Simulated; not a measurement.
Consider vertical energies of changing the electron count of C₂H₆SiZn, SMILES C[CH]1[SiH2][Zn]1 (the Python package of the program (0.2.0)).

`c2h6sizn_ip.py`:
```python
"""Removing and adding an electron on C2H6SiZn at fixed geometry."""

import dft
from ase import Atoms

params = {
    "basis_set": "def2-SVPD",
    "xc": "B3LYP",
}


def energy_of(molecule, charge=0, unpaired=0):
    calc = molecule.calculation().basis(gaussian=params["basis_set"]).functional(params["xc"])
    if charge:
        calc = calc.charge(charge)
    if unpaired:
        calc = calc.spin("collinear", total=unpaired)
    return calc.run(threads=1).report["free_energy_ev"]

atoms = Atoms(["C", "C", "Si", "Zn", "H", "H", "H", "H", "H", "H"], positions=[
    (-0.7725, 0.8851, -0.1068),
    (-0.3923, -0.5233, -0.2703),
    (1.3033, -0.785, 0.3983),
    (0.0627, -2.0112, -1.4248),
    (-0.8415, 1.2118, 0.9363),
    (-0.1243, 1.6124, -0.6706),
    (-1.8117, 1.0564, -0.5398),
    (-1.0626, -1.1693, 0.2546),
    (1.4106, -0.2564, 1.8306),
    (2.3115, -0.0717, -0.4046),
])
geometry = dft.Crystal.molecule_from_ase(atoms)

# total-energy differences at one geometry
parent = energy_of(geometry, 0, 0)
cation = energy_of(geometry, 1, 1)
print(f"E(N)   = {parent:.5f} eV")
print(f"E(N-1) = {cation:.5f} eV  (1 unpaired)")
print(f"vertical ionisation energy {cation - parent:.3f} eV")
anion = energy_of(geometry, -1, 1)
print(f"E(N+1) = {anion:.5f} eV  (1 unpaired)")
print(f"vertical electron affinity {parent - anion:.3f} eV" + ("" if anion < parent else " (unbound in this basis)"))
print(f"fundamental gap IP - EA = {cation + anion - 2 * parent:.3f} eV")
```

What does it cost to change the electron count at this fixed geometry?

At this unrelaxed geometry removing an electron costs 7.13 eV and adding one releases 1.34 eV.

The output:

```console
$ python c2h6sizn_ip.py
E(N)   = -58457.49815 eV
E(N-1) = -58450.36381 eV  (1 unpaired)
vertical ionisation energy 7.134 eV
E(N+1) = -58458.83899 eV  (1 unpaired)
vertical electron affinity 1.341 eV
fundamental gap IP - EA = 5.793 eV
```

Total energies depend on the basis set; only differences at equal settings carry meaning. The geometry is a force-field or estimated start, not a minimum of this method, and the basis set is short of its limit. All parts are taken at fixed geometry, without zero-point energy. At an unrelaxed start these energies can be a whole eV from those at the minimum, and a small affinity can change sign. b3lyp holds the VWN-RPA fit, as in Gaussian; the form of ORCA and Turbomole is b3lyp5. Wall time of the script: 46 s on 1 thread of Arm Neoverse V1, on a shared host, peak memory 0.54 GiB.
